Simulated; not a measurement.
C3H10P2Si, SMILES C=CC[SiH](P)P, a single point in a Gaussian basis

With the Python package of the program (0.2.0).

The cells in order, each with its output:

**Cell 1**
```python
from pathlib import Path

import dft as az

geometry_ang = [
    ("C", [2.584, -0.883, -0.5255]),
    ("C", [1.6432, -0.1994, 0.1393]),
    ("C", [0.204, -0.6328, 0.2446]),
    ("Si", [-1.0495, 0.4963, -0.5646]),
    ("P", [-3.081, -0.3693, -0.3]),
    ("P", [-1.0495, 2.4884, 0.4185]),
    ("H", [2.3602, -1.8047, -1.0541]),
    ("H", [3.6112, -0.5307, -0.553]),
    ("H", [1.9366, 0.7088, 0.6649]),
    ("H", [-0.0379, -0.7308, 1.31]),
    ("H", [0.0876, -1.6358, -0.1846]),
    ("H", [-0.7863, 0.6594, -2.0154]),
    ("H", [-2.7792, -1.6808, -0.7341]),
    ("H", [-2.979, -0.6627, 1.0794]),
    ("H", [-1.0022, 2.0345, 1.7566]),
    ("H", [0.3377, 2.7427, 0.3181]),
]
mol = az.Crystal.molecule()
for symbol, xyz in geometry_ang:
    mol = mol.atom(symbol, xyz)

model = (
    mol.calculation()
    .basis(gaussian="cc-pVDZ")
    .functional("cam_b3lyp")
    .orbitals()
)
result = model.run(runs_dir="c3h10p2si_runs")
data = result.report

type(result).__name__, type(data).__name__
```
Output:
```text
('RunOutcome', 'dict')
```

**Cell 2**
```python
print(f"E = {data['free_energy_ev']:.6f} eV = {data['free_energy_ev'] / 27.211386246:.7f} Ha")
print("converged:", data["converged"], " doubts:", data["published_state_doubts"] or "none")

state = data["mean_field"]["state"]
print(f"mean field: {state['energy']['hartree']:.7f} Ha, <S^2> = {abs(state['spin_squared']):.4f}, stability: {state.get('stability', {}).get('kind')}")
```
Output:
```text
E = -29727.035243 eV = -1092.4483955 Ha
converged: True  doubts: none
mean field: -1092.4483955 Ha, <S^2> = 0.0000, stability: minimum
```

**Cell 3**
```python
lines = Path(data["orbitals_path"]).read_text().splitlines()
field_of = lambda key: [line.split("=")[1].strip() for line in lines if line.startswith(key)]
orbitals = [(27.211386 * float(e), s, float(n)) for e, s, n in zip(field_of("Ene="), field_of("Spin="), field_of("Occup="))]
homo = max(e for e, _, n in orbitals if n > 0.5)
lumo = min(e for e, _, n in orbitals if n < 0.5)
print(f"HOMO {homo:.3f} eV, LUMO {lumo:.3f} eV, gap {lumo - homo:.3f} eV")
```
Output:
```text
HOMO -8.088 eV, LUMO 1.231 eV, gap 9.319 eV
```

Total energies depend on the basis set; only differences at equal settings carry meaning. The geometry is a force-field or estimated start, not a minimum of this method, and the basis set is short of its limit. Levels such as HOMO and LUMO are orbital energies: with these approximate functionals they aren't the ionisation energy and electron affinity, and their gap isn't the fundamental gap. Run time: 9.5 s on 1 thread of Arm Neoverse V2, on a shared host, peak memory 0.52 GiB.

(Lines on the test bed's own set-up are left out of the output.)
